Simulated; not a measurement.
# FeSe3: a trial structure relaxed, part 3 of 3

Aim: relax FeSe3 from this start, A15 type (Pm-3n, No. 223), and see where it ends.

DFT PBE, scalar-relativistic, plane waves, PAW. Earlier steps stand in the parts before.

## (4) Full relaxation

The input, input.yaml:

```yaml
crystal:
  lattice:
    - [5.3312126941, 0.0, 0.0]
    - [0.0, 5.3312126941, 0.0]
    - [0.0, 0.0, 5.3312126941]
  atoms:
    - { symbol: Fe, position: [0.0, 0.0, 0.0], spin: 3.67 }
    - { symbol: Fe, position: [0.5, 0.5, 0.5], spin: 3.67 }
    - { symbol: Se, position: [0.0, 0.5, 0.25] }
    - { symbol: Se, position: [0.0, 0.5, 0.75] }
    - { symbol: Se, position: [0.25, 0.0, 0.5] }
    - { symbol: Se, position: [0.75, 0.0, 0.5] }
    - { symbol: Se, position: [0.5, 0.75, 0.0] }
    - { symbol: Se, position: [0.5, 0.25, 0.0] }
basis:
  ecutwfc: 420
kpoints:
  mp_grid: { grid: [8, 8, 8] }
hamiltonian:
  xc: pbe
scf:
  occupations: { method: gaussian, width: 0.1 }
output:
  forces: true
  stress: true
  eigenvalues: true
  populations: true
magnetization:
  spin_polarized: true
relax:
  adjacent_minimum: "off"
  f_tol: 0.01
  max_steps: 80
  cell: { stress_tol: 0.05 }
```

The run is started by

```sh
> dft run input.yaml --threads 1 --pin off --max-ram 2560MiB --backend cpu --events-out ev --progress --plain --runs-dir out
```

Log:

```text
Warning: RAYON_NUM_THREADS=1 ignored (pool sized by the plan → 1); use --threads N
Engine: dft, aarch64-unknown-linux-gnu
Pseudopotentials: kind: paw
Pseudopotential: Fe, paw, valence charge 16, recommended cutoff 420 eV (normal), Fe.paw
Pseudopotential: Se, paw, valence charge 16, recommended cutoff 420 eV (normal), Se.paw
Functional definition: PBE
  parameter kappa = 0.804
  parameter beta = 0.06672455060314922
  exchange = pbe_x(kappa = kappa, mu = beta*pi^2/3)
  correlation = pbe_c(beta = beta)
Crystal: 8 atoms, lattice volume = 151.523 Å³
Basis set: ecut = 420 eV, 2945 PW (Γ), exchange–correlation on 72×72×72 points (8 copies of the dense FFT grid, shifted against one another)
Bands: 82, of which v1, the nominal top of the filled ones, is band 64 counted from 1 (63 counted from 0)
Symmetry: 48 space group operations
Space group: Pm-3n (ITA 223), of the structure as read, at distance tolerance 5.3e-5 Å
Magnetic group: BNS 223.104 (UNI 1606), of the structure as read, at distance tolerance 5.3e-5 Å
k-points: 35 of 512
Non-local potential: Fe, projectors of the file, l = 0: 3, l = 1: 2, l = 2: 3, l = 3: 1
Non-local potential: Se, projectors of the file, l = 0: 2, l = 1: 2, l = 2: 3, l = 3: 1
PAW form: soft (Blöchl's): semilocal exchange-correlation on the pseudo side does not see the compensation charge
PAW one-centre angular grid: Fe, 590 points (default); XC on 64 Gauss nodes
PAW one-centre angular grid: Se, 590 points (default); XC on 64 Gauss nodes
Initial density: superposition of atomic densities (chi_scale 0.1, normalization cell, long waves kept (reshape's long-wave potential 0.00 eV rms))
Starting moments: Σ|m| = 7.34 μB on 2 of 8 sites
Initial wavefunctions: pseudopotential atomic-orbital guess
Functional: x = pbe(κ = 0.804, μ = 0.2195149727645171), c = pbe(β = 0.06672455060314922)
SCF iter   1: F=—  HF=-41770.310716 eV  |F-HF|=—  |Δ(HF+E_count)|=         —  Δρ=6.57e-2 (↑4.22e-2 ↓6.57e-2)  dr2=2.16e1  dr2_m=2.83e-1  M=6.080 μB ∫|m|=6.273 μB  β_m=0.30  ethr=3.10e-3  ⟨swp⟩=5.1  Hψ=18038  notcnv=0  defer=85
Mixer restart at iter 1: flushing history
preconditioner: auto → Kerker (q_TF=auto, 2.653 Å⁻¹)  [metal: Δε(μ)=0.003 eV  Ē_g=9.330 eV  σ=0.100 eV  W_gap=0.02  n_scr=56 (ndim 8)  ℏωp=21.8 eV  f_vac=0.000  D(μ)=11.01/eV (n_scr^D=122)]
spin=Collinear: Kerker preconditioning applied to the charge; magnetization (m = ρ↑ − ρ↓) channel mixes plain (no charge-response kernel on spin).
SCF iter   2: F=—  HF=-41771.226232 eV  |F-HF|=—  |Δ(HF+E_count)|=   9.16e-1  Δρ=2.47e-2 (↑1.49e-2 ↓2.47e-2)  dr2=4.44e0  dr2_m=6.23e-2  M=6.348 μB ∫|m|=6.639 μB  β_m=0.37  ethr=3.10e-3  ⟨swp⟩=3.0  Hψ=12984  notcnv=0  defer=602
SCF iter   3: F=—  HF=-41771.135952 eV  |F-HF|=—  |Δ(HF+E_count)|=   9.03e-2  Δρ=1.32e-2 (↑9.46e-3 ↓1.32e-2)  dr2=1.37e0  dr2_m=2.37e-2  M=6.388 μB ∫|m|=6.717 μB  β_m=0.58  ethr=3.10e-3  ⟨swp⟩=2.1  Hψ=7226  notcnv=0  defer=595
SCF iter   4: F=—  HF=-41770.667799 eV  |F-HF|=—  |Δ(HF+E_count)|=   4.68e-1  Δρ=1.04e-2 (↑5.67e-3 ↓1.04e-2)  dr2=2.61e-1  dr2_m=1.08e-2  M=6.443 μB ∫|m|=6.887 μB  β_m=0.79  ethr=1.07e-3  ⟨swp⟩=3.0  Hψ=8416  notcnv=0  defer=603
SCF iter   5: F=—  HF=-41770.849065 eV  |F-HF|=—  |Δ(HF+E_count)|=         —  Δρ=9.11e-3 (↑2.40e-3 ↓9.11e-3)  dr2=8.38e-2  dr2_m=4.30e-2  M=6.671 μB ∫|m|=7.108 μB  β_m=0.79  ethr=2.04e-4  ⟨swp⟩=2.1  Hψ=7997  notcnv=0  defer=600
Mixer restart at iter 5: flushing history
SCF iter   6: F=—  HF=-41770.866599 eV  |F-HF|=—  |Δ(HF+E_count)|=   1.75e-2  Δρ=4.25e-3 (↑4.25e-3 ↓1.96e-3)  dr2=2.92e-2  dr2_m=2.00e-3  M=6.619 μB ∫|m|=7.057 μB  β_m=0.73  ethr=6.55e-5  ⟨swp⟩=2.1  Hψ=10860  notcnv=0  defer=604
SCF iter   7: F=—  HF=-41770.856544 eV  |F-HF|=—  |Δ(HF+E_count)|=   1.01e-2  Δρ=3.27e-3 (↑7.33e-4 ↓3.27e-3)  dr2=2.52e-2  dr2_m=2.48e-3  M=6.686 μB ∫|m|=7.127 μB  β_m=0.67  ethr=2.28e-5  ⟨swp⟩=2.1  Hψ=11418  notcnv=0  defer=598
SCF iter   8: F=—  HF=-41770.854662 eV  |F-HF|=—  |Δ(HF+E_count)|=   1.88e-3  Δρ=2.55e-4 (↑1.79e-4 ↓2.55e-4)  dr2=4.61e-4  dr2_m=5.61e-6  M=6.657 μB ∫|m|=7.096 μB  β_m=0.62  ethr=1.97e-5  ⟨swp⟩=2.0  Hψ=6896  notcnv=0  defer=598
SCF iter   9: F=—  HF=-41770.854444 eV  |F-HF|=—  |Δ(HF+E_count)|=   2.19e-4  Δρ=4.10e-4 (↑1.16e-4 ↓4.10e-4)  dr2=2.12e-4  dr2_m=5.82e-5  M=6.646 μB ∫|m|=7.086 μB  β_m=0.81  ethr=3.61e-7  ⟨swp⟩=2.0  Hψ=9743  notcnv=0  defer=600
SCF iter  10: F=—  HF=-41770.854554 eV  |F-HF|=—  |Δ(HF+E_count)|=   1.10e-4  Δρ=2.95e-4 (↑8.90e-5 ↓2.95e-4)  dr2=1.35e-4  dr2_m=2.24e-5  M=6.644 μB ∫|m|=7.084 μB  β_m=0.89  ethr=1.65e-7  ⟨swp⟩=1.3  Hψ=5801  notcnv=0  defer=600
SCF iter  11: F=—  HF=-41770.854574 eV  |F-HF|=—  |Δ(HF+E_count)|=   2.01e-5  Δρ=2.52e-5 (↑2.21e-5 ↓2.52e-5)  dr2=2.40e-6  dr2_m=6.58e-8  M=6.646 μB ∫|m|=7.085 μB  β_m=0.94  ethr=1.06e-7  ⟨swp⟩=2.0  Hψ=6710  notcnv=0  defer=598
SCF iter  12: F=—  HF=-41770.854573 eV  |F-HF|=—  |Δ(HF+E_count)|=   1.24e-6  Δρ=1.73e-5 (↑5.93e-6 ↓1.73e-5)  dr2=4.52e-7  dr2_m=9.85e-8  M=6.645 μB ∫|m|=7.084 μB  β_m=0.97  ethr=1.88e-9  ⟨swp⟩=2.0  Hψ=10237  notcnv=0  defer=598
SCF iter  13: F=—  HF=-41770.854573 eV  |F-HF|=—  |Δ(HF+E_count)|=   1.27e-7  Δρ=1.65e-6 (↑1.34e-6 ↓1.65e-6)  dr2=8.28e-9  dr2_m=1.63e-10  M=6.645 μB ∫|m|=7.084 μB  β_m=0.99  ethr=3.53e-10  ⟨swp⟩=2.0  Hψ=6546  notcnv=0  defer=598
SCF iter  14: F=-41770.854573 eV  HF=-41770.854573 eV  |F-HF|=7.03e-9  |Δ(HF+E_count)|=   1.30e-9  Δρ=1.87e-6 (↑2.08e-7 ↓1.87e-6)  dr2=7.87e-9  dr2_m=1.08e-9  M=6.645 μB ∫|m|=7.085 μB  ethr=6.47e-12  ⟨swp⟩=7.4  Hψ=24989  notcnv=0
SCF 1 converged in 14 iterations: F = -41770.854573 eV  dr2 = 7.87e-9
relax step   1: F+E_penalty+E_count = -41770.85457274 eV  Δ(F+E_penalty+E_count) = +0.000e0 eV  max|allowed force component| = 1.250e-17 eV/Å  Δτ_max = 0.0000 Å  P = +0.173 GPa  Ω = 151.523 Å³  (14 SCF iters, dr2 threshold 1.00e-7 eV, accepted)
[... 15 lines left out ...]
relax step   2: F+E_penalty+E_count = -41770.85453972 eV  Δ(F+E_penalty+E_count) = +3.302e-5 eV  max|allowed force component| = 4.210e-17 eV/Å  Δτ_max = 0.0000 Å  P = -0.141 GPa  Ω = 152.176 Å³  energy of the carried Pulay correction = -9.696e-5 eV  (7 SCF iters, dr2 threshold 7.51e-8 eV, accepted)
[... 12 lines left out ...]
relax step   3: F+E_penalty+E_count = -41770.85471286 eV  Δ(F+E_penalty+E_count) = -1.731e-4 eV  max|allowed force component| = 2.985e-17 eV/Å  Δτ_max = 0.0000 Å  P = -0.001 GPa  Ω = 151.883 Å³  energy of the carried Pulay correction = -5.346e-5 eV  (7 SCF iters, dr2 threshold 4.95e-8 eV, accepted)
[... 13 lines left out ...]
relax step   4: F+E_penalty+E_count = -41770.85476689 eV  Δ(F+E_penalty+E_count) = -5.402e-5 eV  max|allowed force component| = 3.123e-17 eV/Å  Δτ_max = 0.0000 Å  P = -0.001 GPa  Ω = 151.883 Å³  stress off target by 9.05e-4 GPa  SCF on the basis re-selected at this cell (its energy is not comparable with the rows above)  (9 SCF iters)
basis re-selected at this cell: Δ(F+E_penalty+E_count) = -5.402e-5 eV, ΔP = -0.000 GPa vs the last step (what re-selecting the basis moved, of the pressure what is left beyond the Pulay correction that the steps carried, after the strain that the cell walked since its last selection, with what the two solves' SCF thresholds leave and, on support functions, any second-order correction that the steps lacked; it is no measure of the basis error at this ecutwfc). This SCF's stress stands 9.05e-4 GPa from its target on what of the cell is left free (relax.cell.stress_tol is 5.00e-2 GPa) and its largest allowed force component is 3.12e-17 eV/Å (relax.f_tol is 1.00e-2 eV/Å): within both
SCF converged after 9 iterations
Magnetization: 6.6518 μB (67.3259 up, 60.6741 down)
Absolute magnetization: 7.0917 μB (∫|ρ↑−ρ↓|, with the PAW one-centre terms)
Spin contamination: 0.8593 ħ² per cell (⟨S²⟩ above its minimum at these occupations)
Per-site moments (μB) at R_I (Å): [(3.3141355123584266, 1.2303209149898082), (3.314135512358428, 1.2303209149898082), (0.0021780294408927144, 1.1004324800227805), (0.002178029440892781, 1.1004324800227805), (0.002178029440893105, 1.1004324800227805), (0.0021780294408924234, 1.1004324800227805), (0.002178029440892124, 1.1004324800227805), (0.0021780294408925544, 1.1004324800227805)]
Free energy (F): -41770.854767 eV
Harris-Foulkes:  -41770.854767 eV  (|F-HF|=1.46e-11)
Internal energy: -41770.813033 eV  (E = F + TS)
E sigma→0 (E₀):  -41770.833900 eV
Entropy (-TS):   -0.041734 eV (-5.217 meV/atom)
Fermi energy:    11.977355 eV
--- Per-component energies (eV) ---
  E_band       = -2640.291716
  E_kinetic    = 1388.571907
  E_local      = -17383.846206  (includes V_loc(G=0)·N_el)
  E_nonlocal   = -3105.493686
  E_hartree    = 8325.481056
  E_xc         = -851.127310
  E_vxc        = -879.501698  (∫ρ·V_xc dr)
  E_paw        = -14216.259202  (= ΣΔE_a)
  E_vpaw       = 689.017386  (= ΣTr[D̂ρ^β])
  E_aug_tail   = -0.001635  (compensation charges beyond the density's cutoff)
  E_ewald      = -15928.137955
  E_smearing   = -0.041734  (= −TS)
  E_closure    = 0.000000  (closes the sum)
  Σ components = -41770.854767   (vs F -41770.854767, Δ=0.00e0)
--- Forces (eV/Å), atoms counted from 1 ---
  atom   1  Fe     0.00000000     0.00000000     0.00000000
  atom   2  Fe     0.00000000     0.00000000    -0.00000000
  atom   3  Se    -0.00000000    -0.00000000    -0.00000000
  atom   4  Se     0.00000000     0.00000000     0.00000000
  atom   5  Se     0.00000000    -0.00000000     0.00000000
  atom   6  Se    -0.00000000     0.00000000    -0.00000000
  atom   7  Se    -0.00000000    -0.00000000    -0.00000000
  atom   8  Se     0.00000000     0.00000000     0.00000000
  max |Σ_I F_I| component: 2.78e-17 eV/Å
--- Stress (GPa, compression-positive) ---
       -0.000905      -0.000000      -0.000000
       -0.000000      -0.000905       0.000000
       -0.000000       0.000000      -0.000905
  P = ⅓ Tr σ = -0.0009 GPa (-0.009 kbar)
--- Band table (eV; the first three rows and the last of 70) ---
  k-point 0 ↑: bands = ["-77.3857", "-77.3856", "-43.4449", "-43.4449", "-43.4449", "-43.4448", "-43.4448", "-43.4448", "-36.3989", "-36.3980", "-36.3980", "-36.3513", "-36.3513", "-36.3513", "-36.3496", "-36.3496", "-36.3496", "-36.3465", "-36.3465", "-36.3465", "-36.3353", "-36.3353", "-36.3353", "-36.3349", "-36.3349", "-36.3349", "-36.2506", "-36.2487", "-36.2487", "-36.2483", "-36.2483", "-36.2483", "-36.2477", "-36.2472", "-36.2472", "-36.2472", "-36.2454", "-36.2454", "-3.9675", "-1.8455", "-1.8455", "0.3377", "0.3377", "0.3377", "5.4853", "5.4853", "5.9188", "6.5190", "6.5190", "6.5190", "7.9148", "7.9148", "7.9148", "8.7322", "8.7322", "8.7322", "8.9123", "8.9123", "9.1646", "9.1646", "10.1886", "10.1886", "10.1886", "10.9640", "10.9640", "10.9640", "12.2861", "12.2861", "12.2861", "12.9331", "13.4684", "15.8858", "15.8858", "15.8858", "16.7583", "16.7583", "16.7583", "18.7394", "18.7394", "18.7394", "18.8813", "22.1177"]
[... 3 lines left out ...]
--- Relaxed structure (3 steps of the walk, 3 accepted, 1 SCFs on fresh bases) ---
  F+E_penalty+E_count = -41770.85476689 eV   max|allowed force component| = 3.123e-17 eV/Å   (the final SCF, on the basis selected at the relaxed cell)
  cell:  # Å, volume = 151.8827 Å³
    - [5.335430206171057, 1.4544783434174436e-34, -3.209883240645393e-35]
    - [1.705250471592865e-35, 5.335430206171057, 0.0]
    - [-3.209883240645393e-35, 0.0, 5.335430206171057]
  atoms:
    - { symbol: Fe, position: [-2.1108516762660868e-36, 1.720432313302109e-35, -1.3170773690351078e-36] }
    - { symbol: Fe, position: [0.49999999999999994, 0.49999999999999994, 0.49999999999999994] }
    - { symbol: Se, position: [-1.7351318375100902e-35, 0.49999999999999994, 0.24999999999999997] }
    - { symbol: Se, position: [-2.0361780932895433e-35, 0.49999999999999994, 0.7499999999999999] }
    - { symbol: Se, position: [0.24999999999999997, -1.048134874125885e-34, 0.49999999999999994] }
    - { symbol: Se, position: [0.7499999999999999, 1.2699212953759043e-34, 0.49999999999999994] }
    - { symbol: Se, position: [0.49999999999999994, 0.7499999999999999, 1.3170773690351073e-36] }
    - { symbol: Se, position: [0.49999999999999994, 0.24999999999999997, -1.8815390986215856e-37] }
--- Löwdin populations: 8 sites ---
  site symbol       q [e]    m [muB]
     0     Fe     15.1421     3.2879
     1     Fe     15.1421     3.2879
     2     Se     16.1844     0.0144
     3     Se     16.1844     0.0144
     4     Se     16.1844     0.0144
     5     Se     16.1844     0.0144
     6     Se     16.1844     0.0144
     7     Se     16.1844     0.0144
  spilling = 0.004764 (of n_electrons = 128.000000)
```

Wall time 5.7 min (1 thread of Arm Neoverse V1, shared host); peak memory 0.86 GiB.

Relaxation path:

```
step  energy from step 1 (eV/cell)  largest force component (eV/Å)  pressure (GPa)  volume (Å³)
   1                        0.0000                          0.0000            0.17       151.52
   2                        0.0000                          0.0000           -0.14       152.18
   3                       -0.0001                          0.0000            0.00       151.88
   4                       -0.0002                          0.0000            0.00       151.88
```

Step 1 is the start. Step 4 repeats the geometry before it on a plane-wave basis chosen anew for that cell, so its energy need not be comparable with the rows above.

|  | before | after | change |
| --- | --- | --- | --- |
| a (Å) | 5.331 | 5.335 | +0.1 % |
| b (Å) | 5.331 | 5.335 | +0.1 % |
| c (Å) | 5.331 | 5.335 | +0.1 % |
| volume (Å³/atom) | 18.94 | 18.99 | +0.2 % |
| shortest distance (Å) | 2.666 | 2.668 | +0.1 % |
| space group (0.01 Å) | Pm-3n | Pm-3n | same |

The run keeps the 48 symmetry operations of the start, so it could not have lowered the symmetry.

Per atom:

```csv
atom,moment in the atom's sphere (μB),Löwdin electrons
Fe1,3.31,15.14
Fe2,3.31,15.14
Se3,0.00,16.18
Se4,0.00,16.18
Se5,0.00,16.18
Se6,0.00,16.18
Se7,0.00,16.18
Se8,0.00,16.18
```

The Löwdin counts miss 0.61 of the 128 electrons, which the atomic orbitals do not span, so they are no charges.

## (5) Results

This closing draws on all 3 parts. Changes of volume or cell count from the first structure of part 1.

Formation energies count from the elements, computed with the same settings in runs not shown here.

| quantity | value |
| --- | --- |
| cell | a = 5.335 Å, b = 5.335 Å, c = 5.335 Å, α = 90.00°, β = 90.00°, γ = 90.00° |
| space group | Pm-3n (No. 223) |
| volume | 18.99 Å³/atom |
| gap on the mesh | none (metal) |
| formation energy from the elements | +0.576 eV/atom |
| largest moment | 3.31 μB |

**Reading.** The space group stayed Pm-3n, and from the first guess the volume went from 23.13 to 18.99 Å³/atom. The formation energy of +0.58 eV/atom is positive, so the elements lie lower than this structure; another structure of the compound can lie lower.
